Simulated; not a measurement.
# NaGa4: the cost of one run

Method: DFT PBE, scalar-relativistic, plane waves, PAW, unless a step names another level.

6 further runs of the same task are left out: 6 set aside as unsound or not needed.

### 1 What the formula suggests

Pauling electronegativities: Na 0.93, Ga 1.81 (spread 0.88). It is an alloy, so charge balance gives no guide. Tabulated atomic sizes suggest about 18 Å³/atom. 25 candidates were drawn, by swapping species into database cells of other compounds, at random by space group and Wyckoff sites, or by hand, as the table says:

```
name               made from  space group no.          Wyckoff sites  atoms (primitive cell)  V (Å³/atom)
 c01                  random              191   Na 2c; Ga 6m, 1b, 1a                      10         22.1
 c02                  random              191   Na 1b, 1a; Ga 2d, 6l                      10         19.7
 c03                  random              123       Na 1a; Ga 2h, 2g                       5         22.2
 c04                  random              123       Na 1b; Ga 2f, 2g                       5         22.6
 c05                  random              191       Na 1a; Ga 2d, 2c                       5         21.1
 c06                  random              194       Na 2d; Ga 6h, 2a                      10         18.1
 c07                  random              123           Na 1b; Ga 4m                       5         18.1
 c08                  random              131   Na 2b; Ga 2e, 4l, 2d                      10         19.9
 c09                  random              191       Na 2d; Ga 6m, 2c                      10         20.0
 c10   database cell of SnI4              215           Na 1a; Ga 4e                       5         20.7
 c11  database cell of MnGa4              229           Na 2a; Ga 8c                       5         18.5
 c12                  random              227          Na 8b; Ga 32e                      10         20.4
 c13                  random               69          Na 4a; Ga 16j                       5         22.9
 c14                  random              225  Na 8c; Ga 24e, 4b, 4a                      10         18.1
 c15                  random              191   Na 2d; Ga 4h, 3g, 1a                      10         22.8
 c16                  random              191           Na 1a; Ga 4h                       5         20.3
 c17  database cell of SrGa4              139       Na 2a; Ga 4d, 4e                       5         19.2
 c18                  random              191       Na 1a; Ga 3g, 1b                       5         21.3
 c19   database cell of Ni4N              221       Na 1b; Ga 1a, 3c                       5         19.2
 c20   database cell of SiF4              217           Na 2a; Ga 8c                       5         22.7
 c21                  random              225          Na 8c; Ga 32f                      10         18.9
 c22                  random              189       Na 1a; Ga 3f, 1b                       5         19.3
 c23                  random               99           Na 1b; Ga 4e                       5         19.7
 c24   database cell of SnF4              139       Na 2a; Ga 4e, 4c                       5         16.6
 c25  database cell of OsCl4               65       Na 2a; Ga 4g, 4j                       5         18.3
```

### 2 Screening run of c07

The input, input.yaml:

```yaml
crystal:
  lattice:
    - [5.34782307, 0.0, 0.0]
    - [0.0, 5.34782307, 0.0]
    - [0.0, 0.0, 3.1619127]
  atoms:
    - { symbol: Na, position: [0.0, 0.0, 0.5] }
    - { symbol: Ga, position: [0.34842687, 0.0, 0.5] }
    - { symbol: Ga, position: [0.65157313, 0.0, 0.5] }
    - { symbol: Ga, position: [0.0, 0.34842687, 0.5] }
    - { symbol: Ga, position: [0.0, 0.65157313, 0.5] }
basis:
  ecutwfc: 420
kpoints:
  mp_grid: { grid: [3, 3, 5] }
hamiltonian:
  xc: pbe
scf:
  occupations: { method: gaussian, width: 0.2 }
  lower_state_search: "off"
output:
  forces: true
  stress: true
  eigenvalues: true
relax:
  adjacent_minimum: "off"
  f_tol: 0.08
  max_steps: 16
  cell: { stress_tol: 0.8 }
```

Launch:

```
$ dft run input.yaml --threads 1 --pin off --max-ram 2560MiB --backend cpu --events-out ev --progress --plain --runs-dir out
```

**Question.** How long does this run take on 1 thread of Intel Xeon at 2.70GHz, shared host, and how much memory does it need?

About 60 s, with a peak of 0.46 GiB.
